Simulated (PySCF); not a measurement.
# C₅H₆BN: geometry, spin-spin couplings

Wanted: the spin-spin couplings of C₅H₆BN (`C#CB(C#C)NC`), by calculation.

The runs use PySCF 2.14.0, with density-fitted response routines of our own; the level of theory stands in each step. All values are computed, except where a source is named. Atoms are numbered from 0 throughout.

### Step 1. Starting geometry

13 atoms, charge 0, multiplicity 1; geometry from: GFN2-xTB. The atoms were then displaced at random by about 0.01 Å, so the start is not that level's minimum.

Bonds of the start (Å): C0–C1 1.18, C1–B2 1.52, B2–C3 1.49, C3–C4 1.23, B2–N5 1.40, N5–C6 1.45, C0–H7 1.07, C4–H8 1.03, N5–H9 1.01, C6–H10 1.10, C6–H11 1.09, C6–H12 1.09.

### Step 2. Optimising the geometry at PBE0-D3(BJ)/def2-SVP

Job settings and geometry (Å):

```
{"job": {"xc": "PBE0", "basis": "def2-SVP", "d3": "d3bj", "grid": 1, "shake": 0.01, "kind": "geom"}, "charge": 0, "multiplicity": 1}
C     -1.668150     1.581550     1.559790
C     -1.110410     0.779570     0.898610
B     -0.407130    -0.268050     0.055540
C     -1.172450    -1.294820    -0.703700
C     -1.871460    -2.111940    -1.305790
N      0.994130    -0.291070    -0.012610
C      1.939330     0.587080     0.643300
H     -2.185070     2.331230     2.123630
H     -2.450180    -2.805560    -1.797980
H      1.450700    -1.003770    -0.561840
H      1.367420     1.315730     1.240280
H      2.602920     0.032800     1.314690
H      2.516180     1.130370    -0.100010
```

Launch:

```
> OMP_NUM_THREADS=1 python probes_run.py task.json out
```

One launch serves the whole session: the jobs run in the order shown.

Standard output:

```text
step   0  E = -273.13250083  max force = 0.058154
step   1  E = -273.13935176  max force = 0.013991
step   2  E = -273.13981748  max force = 0.004436
step   3  E = -273.14004569  max force = 0.008663
step   4  E = -273.14023682  max force = 0.003521
step   5  E = -273.14028754  max force = 0.000928
step   6  E = -273.14029504  max force = 0.000314
optimisation converged
```

Run time: 41 s. Hardware: 1 thread of AMD EPYC 7R43, shared host; peak memory 0.5 GiB.

Along the way:

```tsv
step	energy from step 0 (eV)	largest force component (eV/Å)
0	0.0000	2.9904
1	-0.1864	0.7194
2	-0.1991	0.2281
3	-0.2053	0.4455
4	-0.2105	0.1811
5	-0.2119	0.0477
6	-0.2121	0.0161
```

Close pairs (by a distance rule), those that changed most:

```tsv
bond	before (Å)	after (Å)	change (Å)
B2–C3	1.489	1.539	+0.050
C4–H8	1.029	1.076	+0.047
C0–C1	1.180	1.217	+0.038
C1–B2	1.518	1.539	+0.022
C6–H12	1.086	1.103	+0.017
C3–C4	1.232	1.217	-0.015
C6–H11	1.095	1.103	+0.008
N5–C6	1.447	1.440	-0.008
```

The final coordinates are the input of the step that follows.

```tsv
at the end point	value
point group (found at 0.08 Å tolerance)	Cs
rotational constants (GHz, main isotopes)	3.157, 2.058, 1.256
dipole moment (D)	1.82
```

### Step 3. J couplings: B3LYP/6-31G*

Job settings and geometry (Å):

```
{"job": {"kind": "j", "xc": "B3LYP", "basis": "6-31G*"}, "charge": 0, "multiplicity": 1}
C     -1.721677     1.619512     1.571423
C     -1.127515     0.789015     0.908612
B     -0.392063    -0.269438     0.067425
C     -1.187737    -1.332898    -0.710271
C     -1.814424    -2.176350    -1.324433
N      1.002891    -0.281498    -0.000269
C      1.924868     0.615559     0.646427
H     -2.254772     2.348251     2.154901
H     -2.372191    -2.918441    -1.867484
H      1.435525    -1.001187    -0.568750
H      1.364525     1.348503     1.241569
H      2.610031     0.076144     1.322137
H      2.538690     1.165799    -0.086755
```

Method: B3LYP/6-31G* indirect spin-spin coupling, non-relativistic, gas phase.

Standard output:

```text
coarse grid: 11304 points
cycle   1  E = -273.6461504061  dE =  7.624e-01  |g| = 5.161e-01  |ddm| = 3.869e+00
cycle   2  E = -273.6111742713  dE =  3.498e-02  |g| = 6.292e-01  |ddm| = 1.172e+00
cycle   3  E = -273.6949234736  dE = -8.375e-02  |g| = 3.106e-01  |ddm| = 7.831e-01
cycle   4  E = -273.7204801521  dE = -2.556e-02  |g| = 3.113e-02  |ddm| = 2.719e-01
cycle   5  E = -273.7206021111  dE = -1.220e-04  |g| = 2.172e-02  |ddm| = 4.180e-02
cycle   6  E = -273.7207144834  dE = -1.124e-04  |g| = 4.724e-03  |ddm| = 2.040e-02
cycle   7  E = -273.7207195194  dE = -5.036e-06  |g| = 9.322e-04  |ddm| = 4.321e-03
final grid: 110472 points
cycle   8  E = -273.6680699734  dE = -1.634e-05  |g| = 5.880e-03  |ddm| = 3.449e-02
cycle   9  E = -273.6680611217  dE =  8.852e-06  |g| = 8.469e-03  |ddm| = 1.149e-02
cycle  10  E = -273.6680777165  dE = -1.659e-05  |g| = 2.291e-03  |ddm| = 7.575e-03
cycle  11  E = -273.6680790455  dE = -1.329e-06  |g| = 4.943e-04  |ddm| = 2.144e-03
cycle  12  E = -273.6680791001  dE = -5.459e-08  |g| = 2.022e-04  |ddm| = 5.437e-04
cycle  13  E = -273.6680791092  dE = -9.060e-09  |g| = 6.602e-05  |ddm| = 2.028e-04
cycle  14  E = -273.6680791102  dE = -1.037e-09  |g| = 2.242e-05  |ddm| = 6.978e-05
cycle  15  E = -273.6680791103  dE = -1.208e-10  |g| = 5.153e-06  |ddm| = 1.977e-05
converged SCF energy = -273.6680791103

Indirect spin-spin couplings (Hz)
  i      j    bonds     total        FC       PSO       DSO        SD
  0 C    1 C    1    149.075   145.026     3.986     0.063         -
  0 C    2 B    2     20.154    19.031     0.990    -0.133     0.266
  0 C    3 C    3      2.678     2.748    -0.028    -0.042         -
  0 C    4 C    4      1.218     0.810     0.463    -0.055         -
  0 C    5 N    3     -1.980    -1.953     0.262     0.026    -0.316
  0 C    7 H    1    232.047   233.115    -1.554     0.486         -
  0 C    8 H    5     -0.179    -0.195     0.215    -0.199         -
  0 C    9 H    4      0.559     0.773     0.223    -0.437         -
  0 C   10 H    5     -0.176    -0.014    -0.310     0.147         -
  0 C   11 H    5      0.430     0.523     0.105    -0.199         -
  0 C   12 H    5      0.439     0.532     0.104    -0.197         -
  1 C    2 B    1    125.949   126.638    -1.263     0.299     0.275
  1 C    3 C    2      3.206     3.107     0.051     0.048         -
  1 C    4 C    3      2.616     2.683    -0.024    -0.042         -
  1 C    5 N    2     -0.755    -0.818    -0.048    -0.011     0.122
  1 C    6 C    3      2.826     2.846    -0.046     0.025         -
  1 C    7 H    2     31.466    28.969     3.647    -1.150         -
  1 C    8 H    4     -1.039    -0.930     0.088    -0.196         -
  1 C    9 H    3      6.450     6.594     0.317    -0.461         -
  1 C   10 H    4      0.163    -0.134    -0.154     0.451         -
  1 C   11 H    4     -1.071    -1.035     0.113    -0.149         -
  1 C   12 H    4     -1.088    -1.053     0.111    -0.145         -
  2 B    3 C    1    124.676   125.344    -1.244     0.293     0.283
  2 B    4 C    2     20.831    19.771     0.950    -0.136     0.246
  2 B    5 N    1    -37.496   -39.540     2.620    -0.111    -0.466
  2 B    6 C    2      1.329     1.540    -0.129    -0.075    -0.006
  2 B    7 H    3      3.137     3.184     0.358    -0.485     0.080
  2 B    8 H    3      3.164     3.221     0.352    -0.488     0.078
  2 B    9 H    2      1.205     2.531    -0.574    -0.630    -0.123
  2 B   10 H    3      4.479     4.703    -0.283     0.095    -0.036
  2 B   11 H    3      4.244     4.483     0.255    -0.478    -0.016
  2 B   12 H    3      4.154     4.392     0.250    -0.473    -0.016
  3 C    4 C    1    149.128   145.038     4.032     0.058         -
  3 C    5 N    2     -1.078    -1.154    -0.042    -0.012     0.130
  3 C    6 C    3      4.695     4.706     0.046    -0.057         -
  3 C    7 H    4     -1.057    -0.948     0.088    -0.197         -
  3 C    8 H    2     31.500    29.004     3.656    -1.161         -
  3 C    9 H    3      3.740     3.598    -0.048     0.190         -
  3 C   10 H    4     -0.286    -0.254     0.145    -0.176         -
  3 C   11 H    4     -1.343    -1.288     0.142    -0.197         -
  3 C   12 H    4     -1.383    -1.328     0.142    -0.197         -
  4 C    5 N    3     -2.381    -2.250     0.185     0.023    -0.340
  4 C    6 C    4      0.242     0.234     0.073    -0.065         -
  4 C    7 H    5     -0.188    -0.205     0.216    -0.199         -
  4 C    8 H    1    231.950   233.002    -1.530     0.478         -
  4 C    9 H    4     -0.529    -0.323    -0.119    -0.087         -
  4 C   11 H    5      0.926     0.960     0.176    -0.211         -
  4 C   12 H    5      0.939     0.974     0.176    -0.211         -
  5 N    6 C    1    -16.880   -16.392     0.076    -0.079    -0.485
  5 N    7 H    4      1.065     0.882     0.049     0.106     0.029
  5 N    8 H    4      1.243     1.087     0.034     0.096     0.027
  5 N    9 H    1    -80.787   -77.934    -2.217    -0.399    -0.237
  5 N   10 H    2      0.121     0.191    -0.108     0.064    -0.027
  5 N   11 H    2      1.399     1.457    -0.141     0.092    -0.009
  5 N   12 H    2      1.408     1.466    -0.142     0.092    -0.008
  6 C    9 H    2      1.732     1.883     0.367    -0.518         -
  6 C   10 H    1    151.095   149.865     0.501     0.729         -
  6 C   11 H    1    147.512   146.172     0.654     0.687         -
  6 C   12 H    1    147.583   146.244     0.652     0.687         -
  7 H    8 H    6     -0.292     0.038     0.369    -0.699         -
  7 H    9 H    5     -0.225     0.397     0.774    -1.396         -
  7 H   11 H    6     -0.709    -0.336     0.398    -0.771         -
  7 H   12 H    6     -0.714    -0.342     0.395    -0.767         -
  8 H   10 H    6     -0.370    -0.005     0.469    -0.834         -
  8 H   11 H    6     -0.863    -0.543     0.413    -0.732         -
  8 H   12 H    6     -0.876    -0.556     0.413    -0.733         -
  9 H   10 H    3     12.985    14.347     2.261    -3.624         -
  9 H   11 H    3      2.082     2.601     0.468    -0.987         -
  9 H   12 H    3      1.942     2.472     0.487    -1.017         -
 10 H   11 H    2    -15.853   -14.741     1.236    -2.348         -
 10 H   12 H    2    -15.853   -14.742     1.235    -2.346         -
 11 H   12 H    2    -14.556   -13.478     1.379    -2.457         -
```

Run time: 11 s. Hardware: 1 thread of AMD EPYC 7R43, shared host; peak memory 0.61 GiB.

This basis has no tight s functions, so the Fermi-contact terms are rough.

A choice of the couplings up to four bonds, sorted by the number of bonds, with means over like pairs; isotopes 11B, 13C, 1H, 15N:

```tsv
pair	bonds	J (Hz)	Fermi contact (Hz)
C0–H7	1	232.0	233.1
C0–C1	1	149.1	145.0
C6–H10	1	148.7	147.4
C1–B2	1	125.3	126.0
N5–H9	1	-80.8	-77.9
B2–N5	1	-37.5	-39.5
N5–C6	1	-16.9	-16.4
C1–H7	2	31.5	29.0
C0–B2	2	20.5	19.4
H10–H11	2	-15.4	-14.3
C1–C3	2	3.2	3.1
C6–H9	2	1.7	1.9
B2–C6	2	1.3	1.5
B2–H9	2	1.2	2.5
H9–H10	3	5.7	6.5
C1–H9	3	5.1	5.1
B2–H10	3	4.3	4.5
C1–C6	3	3.8	3.8
B2–H7	3	3.2	3.2
C0–C3	3	2.6	2.7
C0–N5	3	-2.2	-2.1
C0–C4	4	1.2	0.8
N5–H7	4	1.2	1.0
C1–H8	4	-1.0	-0.9
```

Means hide unlike values in this fixed geometry: H9–H10 from 1.9 to 13.0 Hz. They hold only if the pairs exchange fast.

The spin-dipole term was solved for some atoms only; pairs without it lack that part.

Quadrupole couplings from the field gradients of the same density:

```tsv
atom	isotope	eQq/h (MHz)	η
N5	14N	-2.901	0.67
B2	11B	2.820	0.04
```

### Step 4. What came out

```
                                    quantity                                           value
                                 point group                                              Cs
        rotational constants (main isotopes)                            3.16, 2.06, 1.26 GHz
largest coupling of the table (B3LYP/6-31G*)  1J(C,H) C0–H7, 232.0 Hz (mean over like pairs)
```

In words: The start of the PBE0/def2-SVP relaxation was shaken at random by about 0.01 Å, so part of the energy gained, and of the first lengths quoted, undoes that. Over 6 steps the energy fell by 0.212 eV; of the close pairs, B2–C3 changed most, 1.489 to 1.539 Å. Of the pairs tabulated at B3LYP/6-31G*, C0–H7 (mean over like pairs) couples most strongly (232.0 Hz; Fermi contact 233.1 Hz). Couplings across rotatable bonds belong to this one conformer; where others are populated, the observed values are averages. Couplings from bases without tight functions are rough.
